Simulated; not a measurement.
**B3LYP/6-31G(d) (spherical functions) run of BBrCl2 (bromodichloroborane)**

Aim: the electronic atomisation energy of BBrCl2 (bromodichloroborane) at B3LYP/6-31G* (spherical functions), from 4 runs. 

The calculation is run with an electronic-structure code.

62 further runs of the same task are left out: 1 that didn't finish, 61 set aside as unsound or not needed.

**1. The molecule**

BBrCl2 has 4 atoms, charge 0, and is taken as a singlet. SMILES: `ClB(Cl)Br`. Geometry: relaxed at PBE0-D4/def2-TZVP.

Bond lengths: Cl1–B2 1.735 Å, B2–Cl3 1.735 Å, B2–Br4 1.901 Å. Angles: Cl1–B2–Cl3 120.1°, Cl1–B2–Br4 119.9°, Cl3–B2–Br4 119.9°.

**2. The energy at B3LYP/6-31G(d) (spherical functions)**

in.yaml

```yaml
crystal:
  periodic: [false, false, false]
  atoms:
    - {symbol: Cl, position_ang: [0.582100, 0.666000, 1.510800]}
    - {symbol: B, position_ang: [0.037200, -0.038100, 0.022100]}
    - {symbol: Cl, position_ang: [0.444300, -1.679200, -0.365600]}
    - {symbol: Br, position_ang: [-1.008100, 0.991100, -1.187600]}
basis:
  gaussian:
    orbitals: 6-31G_st_-spherical.json
hamiltonian:
  xc: {name: B3LYP}
accuracy: high
output: {orbitals: {seedname: orbitals}}
```

The basis set 6-31G* is read from a file made from the Basis Set Exchange's data (not shown).

The run is started by

```sh
$ dft run in.yaml --threads 1 --pin off --max-ram 3480MiB --events-out events.jsonl --progress --plain --runs-dir runs
```

The program printed:

```text
Warning: RAYON_NUM_THREADS=1 ignored (pool sized by the plan → 1); use --threads N
Functional definition: B3LYP
  name "B3LYP"
  parameter a0 = 0.2
  parameter ax = 0.72
  parameter ac = 0.81
  exchange = (1 - a0 - ax)*slater_x + ax*b88_x + a0*exact_x
  correlation = (1 - ac)*vwn_rpa_c + ac*lyp_c
1609 factors; integrals over basis functions are off by at most 4.1e-9 eV
mean field evaluation 1: about -95762.6000 eV, gradient 1.1e1 eV
mean field evaluation 2: about -95762.6079 eV, gradient 1.1e1 eV
mean field evaluation 4: about -95762.9179 eV, gradient 5.2e-1 eV
mean field evaluation 8: about -95763.0081 eV, gradient 1.1e-1 eV
mean field evaluation 16: about -95763.0081 eV, gradient 1.2e-6 eV
mean field -95763.00809502 eV, -3519.2256369938 hartree, gradient 5.2e-8 eV, S^2 0.000000; 0 other end points of the search recorded, 0 dependent functions left out
reference -95763.00812985 eV, -3519.2256382737 hartree; 37, 37 occupied and 45, 45 virtual orbitals, 1609 factors
Total energy: -95763.00812985 eV, -3519.2256382737 hartree
```

Run time: 8.1 s. Hardware: 1 thread of Arm Neoverse V1, shared host; peak memory 0.28 GiB.

**3. The B atom, same level**

run.yaml

```yaml
crystal:
  periodic: [false, false, false]
  atoms:
    - symbol: B
      position_ang: [0.000000, 0.000000, 0.000000]
basis:
  gaussian:
    orbitals: 6-31G_st_-spherical.json
magnetization:
  spin_polarized: true
  initial_magnetization: 1
hamiltonian:
  xc: {name: B3LYP}
accuracy: high
```

The basis set 6-31G* is read from a file made from the Basis Set Exchange's data (not shown).

Run the same way, it converges to -24.65384 Eh (log not shown).

**4. The Br atom**

job.yaml

```yaml
crystal:
  periodic: [false, false, false]
  atoms:
    - {symbol: Br, position_ang: [0.000000, 0.000000, 0.000000]}
basis:
  gaussian:
    orbitals: 6-31G_st_-spherical.json
magnetization:
  spin_polarized: true
  initial_magnetization: 1
hamiltonian:
  xc: {name: B3LYP}
accuracy: high
```

The basis set 6-31G* is read from a file made from the Basis Set Exchange's data (not shown).

Run the same way, it converges to -2573.83095 Eh (log not shown).

**5. The Cl atom at the same level**

input.yaml

```yaml
crystal:
  periodic: [false, false, false]
  atoms:
    - {symbol: Cl, position_ang: [0.000000, 0.000000, 0.000000]}
basis:
  gaussian: {orbitals: 6-31G_st_-spherical.json}
magnetization: {spin_polarized: true, initial_magnetization: 1}
hamiltonian: {xc: {name: B3LYP}}
accuracy: high
```

The basis set 6-31G* is read from a file made from the Basis Set Exchange's data (not shown).

Run the same way, it converges to -460.13279 Eh (log not shown).

**6. Outcome**

At B3LYP/6-31G* (spherical functions):

| quantity | value |
| --- | --- |
| molecule: total energy | -3519.22564 Eh |
| molecule: HOMO energy | -8.33 eV |
| molecule: LUMO energy | -1.92 eV |
| molecule: HOMO–LUMO gap | 6.41 eV |
| B atom: total energy | -24.65384 Eh |
| B atom: ⟨S²⟩ | 0.752 |
| Br atom: total energy | -2573.83095 Eh |
| Br atom: ⟨S²⟩ | 0.751 |
| Cl atom: total energy | -460.13279 Eh |
| Cl atom: ⟨S²⟩ | 0.752 |
| electronic atomisation energy | 12.933 eV |

In words: Taking the molecule apart into free atoms costs 12.93 eV (1248 kJ/mol), before zero-point energy and without spin-orbit coupling.
